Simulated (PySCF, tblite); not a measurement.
**C4H8AlBrO2: geometry, infrared bands and NMR shifts**

What infrared bands and NMR shifts should C4H8AlBrO2 (`CO/C=[CH]/[Al]([Br])[O]C`) show?

Programs: tblite 0.8.0 and PySCF 2.14.0, with density-fitted response routines of our own. Each step states its level of theory. These are calculated values for one molecule in the gas phase, unless marked as measured. Atoms are numbered from 0 throughout.

### 1 The molecule as given

16 atoms, charge 0, multiplicity 1; geometry from: force field or distance geometry start.

Bonds of the start (Å): C0–O1 1.41, O1–C2 1.41, C2–C3 1.29, C3–Al4 1.97, Al4–Br5 2.40, Al4–O6 1.84, O6–C7 1.39, C0–H8 1.12, C0–H9 1.11, C0–H10 1.10, C2–H11 1.07, C3–H12 1.10, C7–H13 1.12, C7–H14 1.10, C7–H15 1.10.

### 2 Optimising the geometry with GFN2-xTB

Job settings and geometry (Å):

```
{"job": {"kind": "relax", "xc": "GFN2-xTB", "basis": "xTB"}, "charge": 0, "multiplicity": 1}
C     -3.383400    -0.024300     0.167200
O     -2.263800     0.382100    -0.595800
C     -0.967100     0.421000    -0.051600
C     -0.455500    -0.683000     0.391400
Al     1.340700    -0.822000     1.192400
Br     2.435300    -2.892600     0.671100
O      2.449100     0.629800     1.372000
C      3.218500     0.853100     0.234000
H     -4.250800     0.045400    -0.536600
H     -3.605000     0.637000     1.034500
H     -3.342900    -1.075200     0.505200
H     -0.391800     1.321500     0.005200
H     -1.069500    -1.594700     0.343500
H      3.342900     1.957100     0.132900
H      2.738200     0.485800    -0.687000
H      4.197600     0.368000     0.345300
```

Launch:

```bash
OMP_NUM_THREADS=1 python probes_run.py task.json out
```

The driver reads the jobs from task.json and runs them one after another.

The log of the run:

```text
step      E/eV     max force
  0    -706.26698    3.068
  1    -706.57987    2.169
  2    -706.77858    1.127
  3    -706.86443    0.989
  4    -706.93217    0.721
  5    -706.95977    0.557
  6    -707.00731    0.400
  7    -707.02851    0.441
  8    -707.06136    0.461
  9    -707.08821    0.521
 10    -707.11950    0.526
 11    -707.15940    0.712
 12    -707.21765    0.869
 13    -707.29673    1.082
 14    -707.39612    1.163
 15    -707.49401    0.778
 16    -707.55561    0.714
 17    -707.59747    0.825
 18    -707.66017    0.762
 19    -707.73560    0.584
 20    -707.77599    0.508
 21    -707.80475    0.614
 22    -707.83460    0.472
 23    -707.85841    0.387
 24    -707.87382    0.371
 25    -707.88329    0.301
 26    -707.88990    0.320
 27    -707.89679    0.284
 28    -707.90579    0.199
 29    -707.91170    0.170
 30    -707.91541    0.159
 31    -707.91808    0.150
 32    -707.92052    0.112
 33    -707.92204    0.077
 34    -707.92299    0.079
 35    -707.92398    0.086
 36    -707.92553    0.104
 37    -707.92769    0.133
 38    -707.93012    0.156
 39    -707.93261    0.152
 40    -707.93539    0.129
 41    -707.93844    0.130
 42    -707.94100    0.099
 43    -707.94257    0.094
 44    -707.94364    0.088
 45    -707.94493    0.098
 46    -707.94687    0.126
 47    -707.94951    0.124
 48    -707.95243    0.139
 49    -707.95563    0.176
 50    -707.95868    0.184
 51    -707.96283    0.187
 52    -707.96715    0.180
 53    -707.97261    0.163
 54    -707.97449    0.140
 55    -707.97732    0.109
 56    -707.97936    0.132
 57    -707.98013    0.187
 58    -707.98236    0.087
 59    -707.98318    0.086
 60    -707.98449    0.070
 61    -707.98497    0.068
 62    -707.98573    0.051
 63    -707.98600    0.038
 64    -707.98622    0.039
 65    -707.98646    0.042
 66    -707.98684    0.052
 67    -707.98731    0.062
 68    -707.98783    0.058
 69    -707.98825    0.042
 70    -707.98857    0.045
 71    -707.98885    0.045
 72    -707.98921    0.058
 73    -707.98971    0.077
 74    -707.99029    0.073
 75    -707.99077    0.050
 76    -707.99108    0.043
 77    -707.99131    0.036
 78    -707.99154    0.042
 79    -707.99178    0.037
 80    -707.99197    0.031
 81    -707.99211    0.034
 82    -707.99227    0.036
 83    -707.99245    0.063
 84    -707.99268    0.042
 85    -707.99296    0.031
 86    -707.99311    0.027
 87    -707.99324    0.030
 88    -707.99336    0.028
 89    -707.99345    0.023
 90    -707.99350    0.014
 91    -707.99353    0.010
 92    -707.99355    0.011
 93    -707.99357    0.011
 94    -707.99360    0.013
 95    -707.99364    0.014
 96    -707.99369    0.018
 97    -707.99374    0.017
 98    -707.99379    0.017
 99    -707.99385    0.020
100    -707.99392    0.021
101    -707.99398    0.021
102    -707.99403    0.015
103    -707.99406    0.015
104    -707.99410    0.018
105    -707.99414    0.015
106    -707.99416    0.009
```

Hardware: 1 thread of AMD EPYC, shared host.

Along the way: (not every step is listed)

```csv
step,energy from step 0 (eV),largest force (eV/Å)
0,0.0000,3.0678
1,-0.3129,2.1689
2,-0.5116,1.1266
3,-0.5974,0.9890
4,-0.6652,0.7213
5,-0.6928,0.5574
6,-0.7403,0.4001
7,-0.7615,0.4407
8,-0.7944,0.4609
17,-1.3305,0.8251
26,-1.6229,0.3199
35,-1.6570,0.0865
44,-1.6767,0.0881
53,-1.7056,0.1626
62,-1.7188,0.0509
71,-1.7219,0.0449
80,-1.7250,0.0306
89,-1.7265,0.0234
98,-1.7268,0.0171
101,-1.7270,0.0206
102,-1.7270,0.0153
103,-1.7271,0.0153
104,-1.7271,0.0181
105,-1.7272,0.0149
106,-1.7272,0.0085
```

Close pairs (by a distance rule), those that changed most:

```csv
bond,before (Å),after (Å),change (Å)
Al4–O6,1.835,1.645,-0.190
Al4–Br5,2.399,2.258,-0.142
O1–C2,1.407,1.346,-0.060
C2–C3,1.295,1.339,+0.044
C0–H8,1.119,1.088,-0.031
C7–H13,1.116,1.092,-0.023
C3–Al4,1.972,1.953,-0.019
C0–H9,1.113,1.095,-0.018
```

The final coordinates are the input of the step that follows.

### 3 Vibrational analysis with GFN2-xTB

Job settings and geometry (Å):

```
{"job": {"kind": "ir", "xc": "GFN2-xTB", "basis": "xTB"}, "charge": 0, "multiplicity": 1}
C     -3.346937    -0.032853     0.113018
O     -2.270741     0.805954    -0.244276
C     -1.022762     0.373789     0.017349
C     -0.621363    -0.775121     0.574740
Al     1.288393    -1.089015     0.833009
Br     1.995115    -3.031527     1.741010
O      2.421993     0.027607     0.414195
C      3.349306     1.009643     0.047621
H     -4.252208     0.500141    -0.170984
H     -3.357661    -0.222272     1.191207
H     -3.300043    -0.986428    -0.422067
H     -0.308503     1.125577    -0.299735
H     -1.364859    -1.506835     0.877392
H      3.083378     1.960585     0.514144
H      3.349767     1.131739    -1.037666
H      4.349527     0.717959     0.374600
```

The log of the run:

```text
mode    cm-1     km/mol
  1      34.1      0.04
  2      42.5      2.53
  3      60.6      3.83
  4      67.7      0.18
  5      81.3      4.92
  6     158.9      1.47
  7     170.7      3.58
  8     195.8     22.57
  9     218.9      1.62
 10     225.1      3.01
 11     277.0     40.24
 12     312.7      0.12
 13     410.2     17.20
 14     549.0    127.81
 15     665.0     22.46
 16     704.3     23.47
 17     776.9     92.18
 18     963.4     29.98
 19     991.5     14.12
 20    1115.8     85.98
 21    1120.7      2.46
 22    1140.6      0.23
 23    1141.9      0.56
 24    1169.1    141.70
 25    1184.2     23.82
 26    1218.3    241.48
 27    1289.0      2.02
 28    1397.0      0.71
 29    1418.9      0.78
 30    1465.4      7.41
 31    1476.5      5.02
 32    1478.7      3.57
 33    1478.8      2.84
 34    1610.8    513.17
 35    2938.6     32.56
 36    2951.4     18.83
 37    2965.7     30.52
 38    2967.5     29.11
 39    2977.3     36.72
 40    2996.1     32.01
 41    3027.5     21.96
 42    3035.8     14.67
```

The strongest bands and the atoms that carry them (share of the mass-weighted mode):

```csv
cm⁻¹,km/mol,atoms
277,40.2,"Al4 35 %, O6 31 %, C3 12 %"
549,127.8,"Al4 38 %, O1 27 %, C2 13 %"
777,92.2,"C3 30 %, Al4 30 %, H12 18 %"
1116,86.0,"H12 20 %, O1 16 %, C0 15 %, H8 14 %"
1169,141.7,"O1 36 %, H8 18 %, C0 12 %"
1218,241.5,"O6 60 %, C7 31 %"
1611,513.2,"C2 57 %, C3 38 %"
2977,36.7,"H15 48 %, H14 25 %, H13 25 %"
```

### 4 NMR shieldings: PBE0/pcSseg-1

Settings changed since step 3:

```diff
@@ -1,2 +1,2 @@
-{"job": {"kind": "ir", "xc": "GFN2-xTB", "basis": "xTB"}, "charge": 0, "multiplicity": 1}
+{"job": {"kind": "nmr", "xc": "PBE0", "basis": "pcSseg-1"}, "charge": 0, "multiplicity": 1}
 C     -3.346937    -0.032853     0.113018
```

With the program's defaults for keys left out, this is: GIAO PBE0/pcSseg-1 NMR shielding, non-relativistic, gas phase.

The log of the run:

```text
coarse grid: 64544 points
cycle   1  E = -3123.1285965436  dE = -3.003e-01  |g| = 1.100e+00  |ddm| = 3.631e+00
cycle   2  E = -3122.8856782566  dE =  2.429e-01  |g| = 1.463e+00  |ddm| = 1.530e+00
cycle   3  E = -3123.2654837902  dE = -3.798e-01  |g| = 3.066e-01  |ddm| = 1.160e+00
cycle   4  E = -3123.2805351481  dE = -1.505e-02  |g| = 8.790e-02  |ddm| = 2.257e-01
cycle   5  E = -3123.2820920043  dE = -1.557e-03  |g| = 3.105e-02  |ddm| = 8.233e-02
cycle   6  E = -3123.2822980462  dE = -2.060e-04  |g| = 1.140e-02  |ddm| = 3.116e-02
cycle   7  E = -3123.2823291953  dE = -3.115e-05  |g| = 2.577e-03  |ddm| = 1.134e-02
cycle   8  E = -3123.2823300988  dE = -9.035e-07  |g| = 1.012e-03  |ddm| = 1.938e-03
final grid: 135192 points
cycle   9  E = -3123.2823095446  dE =  1.619e-07  |g| = 1.471e-03  |ddm| = 1.895e-03
cycle  10  E = -3123.2823090135  dE =  5.311e-07  |g| = 2.248e-03  |ddm| = 2.379e-03
cycle  11  E = -3123.2823099785  dE = -9.650e-07  |g| = 2.207e-04  |ddm| = 1.425e-03
cycle  12  E = -3123.2823099904  dE = -1.187e-08  |g| = 2.753e-05  |ddm| = 2.095e-04
cycle  13  E = -3123.2823099906  dE = -1.955e-10  |g| = 4.341e-06  |ddm| = 2.222e-05
converged SCF energy = -3123.2823099906

GIAO shielding tensors (ppm)
atom      isotropic    diamagn.    paramagn.     s11        s22        s33       span
  0 C      132.475     244.393    -111.918    101.491    118.055    177.879     76.389
  1 O      184.433     396.525    -212.092     27.200    219.075    307.025    279.825
  2 C       15.238     256.171    -240.932   -101.932     48.018     99.629    201.561
  3 C       95.347     261.208    -165.861     15.625     96.278    174.136    158.511
  4 Al     436.241     797.769    -361.528    386.523    429.041    493.159    106.636
  5 Br    2699.985    3125.758    -425.772   2509.651   2582.812   3007.493    497.841
  6 O      307.741     403.819     -96.078    286.164    293.008    344.051     57.887
  7 C      129.521     239.563    -110.042    101.132    102.507    184.923     83.791
  8 H       27.656      26.947       0.709     23.652     26.211     33.105      9.453
  9 H       28.202      28.614      -0.412     24.962     26.327     33.318      8.356
 10 H       28.185      29.089      -0.903     24.912     26.304     33.339      8.427
 11 H       24.818      34.723      -9.905     19.795     24.980     29.679      9.884
 12 H       27.581      33.431      -5.850     24.596     26.693     31.453      6.856
 13 H       27.448      28.712      -1.265     22.898     25.113     34.332     11.433
 14 H       27.452      28.743      -1.291     23.029     24.952     34.375     11.346
 15 H       27.294      25.675       1.619     22.526     25.172     34.184     11.658
```

It took 88 s on 1 thread of AMD EPYC, shared host; peak memory 0.87 GiB.

Shifts follow as δ = σ(reference) − σ, with reference shieldings (ppm) from runs at the same level and on the same kind of geometry: ¹H TMS 31.72, ¹³C TMS 186.9, ¹⁷O H2O 336.1, ²⁷Al AlH4- 490.0, ⁷⁹Br HBr 2622. The references are single molecules in the gas phase, so shifts against H2O, NH3 or PH3 are not on the usual liquid scales. Shifts against hydride references such as AlH4− lie on their own scale. Atoms listed in one row are averaged.

```
        atoms                                                  environment  σ (ppm)  δ (ppm)
           C2                                 alkene carbon bearing oxygen     15.2    171.7
           C3                β carbon of an enol-ether or enamine type C=C     95.3     91.6
           C7                                    methyl carbon bonded to O    129.5     57.4
           C0                                    methyl carbon bonded to O    132.5     54.4
          H11                  hydrogen on an alkene carbon bearing oxygen    24.82     6.90
H13, H14, H15                      hydrogen on a methyl carbon bonded to O    27.40     4.32
          H12  hydrogen on a β carbon of an enol-ether or enamine type C=C    27.58     4.14
  H8, H9, H10                      hydrogen on a methyl carbon bonded to O    28.01     3.70
           O1                                                 ether oxygen    184.4    151.6
           O6                                       oxygen bonded to C, Al    307.7     28.3
          Al4                                 aluminium bonded to C, Br, O    436.2     53.7
          Br5                                         bromine bonded to Al     2700      -78
```

The run also stored atomic charges by several schemes (e):

| atoms | Mulliken | IAO | Hirshfeld | ESP fit |
| --- | --- | --- | --- | --- |
| C0 | -0.05 | -0.21 | -0.03 | -0.07 |
| O1 | -0.45 | -0.31 | -0.10 | -0.30 |
| C2 | 0.20 | 0.10 | 0.04 | 0.23 |
| C3 | -0.59 | -0.62 | -0.26 | -0.56 |
| Al4 | 1.13 | 1.02 | 0.53 | 0.68 |
| Br5 | -0.41 | -0.31 | -0.20 | -0.28 |
| O6 | -0.77 | -0.66 | -0.30 | -0.32 |
| C7 | 0.04 | -0.18 | -0.03 | -0.21 |

Mayer bond orders: C0–O1 0.89, O1–C2 1.08, C2–C3 1.76, C3–Al4 0.90, Al4–Br5 0.93, Al4–O6 0.93, O6–C7 0.88.

### 5 Summary of results

| quantity | value |
| --- | --- |
| strongest single infrared mode (GFN2-xTB) | 1611 cm⁻¹, 513 km/mol |
| zero-point energy (GFN2-xTB) | 72.2 kcal/mol |
| ¹³C shifts against TMS (PBE0/pcSseg-1) | 171.7, 91.6, 57.4, 54.4 ppm |
| ¹H shifts against TMS (PBE0/pcSseg-1) | 6.90, 4.32, 4.14, 3.70 ppm |
| ¹⁷O shifts against H2O (PBE0/pcSseg-1) | 151.6, 28.3 ppm |
| ²⁷Al shifts against AlH4- (PBE0/pcSseg-1) | 53.7 ppm |
| ⁷⁹Br shifts against HBr (PBE0/pcSseg-1) | -78 ppm |

**Reading.** Relaxing lowered the energy by 1.727 eV in 106 steps; the bonded pair that moved most is Al4–O6, from 1.835 to 1.645 Å. All 42 modes are real, so the xTB geometry is a minimum. The strongest single mode, at 1611 cm⁻¹, moves mainly C2 and C3. GFN2-xTB is a fitted tight-binding method: band positions and strengths are rough. Its intensities can rank the bands wrongly. The most deshielded carbon is C2 (alkene carbon bearing oxygen), at 171.7 ppm: an sp2 carbon further deshielded by the attached heteroatom. The most deshielded hydrogen is H11 (hydrogen on an alkene carbon bearing oxygen), at 6.90 ppm: attached to an sp2 carbon and in the plane of the double bond. At PBE0/pcSseg-1: Shielding is most anisotropic at Br5 (span 498 ppm, paramagnetic term -426 ppm). Spin-orbit coupling is left out, which matters for shieldings and couplings at and beside the heavy atoms.
